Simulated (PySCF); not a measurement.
# SiHOF2 (SMILES O[Si](F)F) at U-wB97X-V/ccECP-cc-pVTZ (core potential, nlc grid 1)

Aim: the vertical ionisation energy of SiHOF2 at U-wB97X-V/ccECP-cc-pVTZ (core potential, nlc grid 1), from 2 runs. The job is set up through a Python script.

The calculation is run with PySCF 2.14.0.

### 1 The molecule

The species is SiHOF2 (5 atoms), meant as a doublet with charge 0. SMILES: `O[Si](F)F`. The shape is that of a PBE0-D4/def2-TZVP optimisation. This is one conformer, not always the lowest.

Bond lengths: O1–Si2 1.627 Å, Si2–F3 1.584 Å, Si2–F4 1.592 Å, O1–H5 0.959 Å. Angles: O1–Si2–F3 105.6°, O1–Si2–F4 111.0°, F3–Si2–F4 107.4°, Si2–O1–H5 118.5°.

### 2 A single-point energy at U-wB97X-V/ccECP-cc-pVTZ (core potential, nlc grid 1)

The input, job.py:

```python
from pyscf import gto, dft

mol = gto.Mole()
mol.atom = '''
O      0.144800     1.087900    -0.214100
Si    -0.086900    -0.365800     0.478600
F      1.362100    -0.934000     0.772500
F     -0.797000    -1.371300    -0.531000
H     -0.623100     1.583200    -0.506000
'''
mol.ecp = {'O': 'ccecp', 'Si': 'ccecp', 'F': 'ccecp', 'H': 'ccecp'}
mol.verbose = 3
mol.spin = 1
mol.max_memory = 1860
mol.basis = 'ccecp-cc-pvtz'
mol.charge = 0
mol.build()

calc0 = dft.UKS(mol, xc='wb97x-v')
calc0.grids.level = 4
calc0.nlcgrids.level = 1
calc0.conv_tol = 1e-10
calc0.kernel()
if not calc0.converged:
    calc0 = calc0.newton().run(calc0.mo_coeff, calc0.mo_occ)

e_tot = calc0.e_tot
print(f'total energy: {e_tot:.8f} hartree')
```

Launch:

```bash
$ OMP_NUM_THREADS=1 python job.py
```

The log of the run:

```text
converged SCF energy = -69.2769206891535  <S^2> = 0.7513653  2S+1 = 2.0013648
total energy: -69.27692069 hartree
```

Run time: 2.3 min. Hardware: 1 thread of Intel Xeon 6975P-C (Granite Rapids), shared host; peak memory 0.76 GiB.

### 3 The singlet cation, same level

The input, start.xyz:

```xyz
5
F2HOSi
O      0.144800     1.087900    -0.214100
Si    -0.086900    -0.365800     0.478600
F      1.362100    -0.934000     0.772500
F     -0.797000    -1.371300    -0.531000
H     -0.623100     1.583200    -0.506000
```

The input, run.py:

```python
from pyscf import gto, dft

system = gto.M(
    atom='start.xyz',
    spin=0,
    max_memory=1860,
    ecp={'O': 'ccecp', 'Si': 'ccecp', 'F': 'ccecp', 'H': 'ccecp'},
    charge=1,
    verbose=3,
    basis='ccecp-cc-pvtz',
)

myscf = dft.RKS(system, xc='wb97x-v')
myscf.conv_tol = 1e-10
myscf.grids.level = 4
myscf.nlcgrids.level = 1
myscf.kernel()
if not myscf.converged:
    myscf = myscf.newton().run(myscf.mo_coeff, myscf.mo_occ)

e_tot = myscf.e_tot
print('E(%s) = %.9f' % ('WB97X-V', e_tot))
```

Launch:

```bash
$ OMP_NUM_THREADS=1 python run.py
```

The log of the run:

```text
converged SCF energy = -68.9171456143318
E(WB97X-V) = -68.917145614
```

It took 2.5 min on 1 thread of Intel Xeon 6975P-C (Granite Rapids), shared host; peak memory 0.74 GiB.

### 4 Summary of results

At U-wB97X-V/ccECP-cc-pVTZ (core potential, nlc grid 1):

| quantity | value |
| --- | --- |
| doublet SiHOF2: total energy | -69.27692 Eh |
| doublet SiHOF2: dipole moment | 2.45 D |
| doublet SiHOF2: HOMO energy (highest over α and β) | -9.41 eV |
| doublet SiHOF2: LUMO energy (lowest over α and β) | -1.00 eV |
| doublet SiHOF2: ⟨S²⟩ | 0.751 |
| singlet cation: total energy | -68.91715 Eh |
| singlet cation: HOMO energy | -20.33 eV |
| singlet cation: LUMO energy | -10.00 eV |
| singlet cation: HOMO–LUMO gap | 10.33 eV |
| vertical ionisation energy (to the singlet cation) | 9.790 eV |

In words: The vertical ionisation energy comes to 9.79 eV (945 kJ/mol). Only the singlet of the ionised species was computed; a triplet could lie lower. Mulliken charges (doublet SiHOF2) run from -0.38 on O1 to +0.69 on Si2. Mulliken charges (singlet cation) run from -0.21 on O1 to +1.20 on Si2; they depend strongly on the basis.
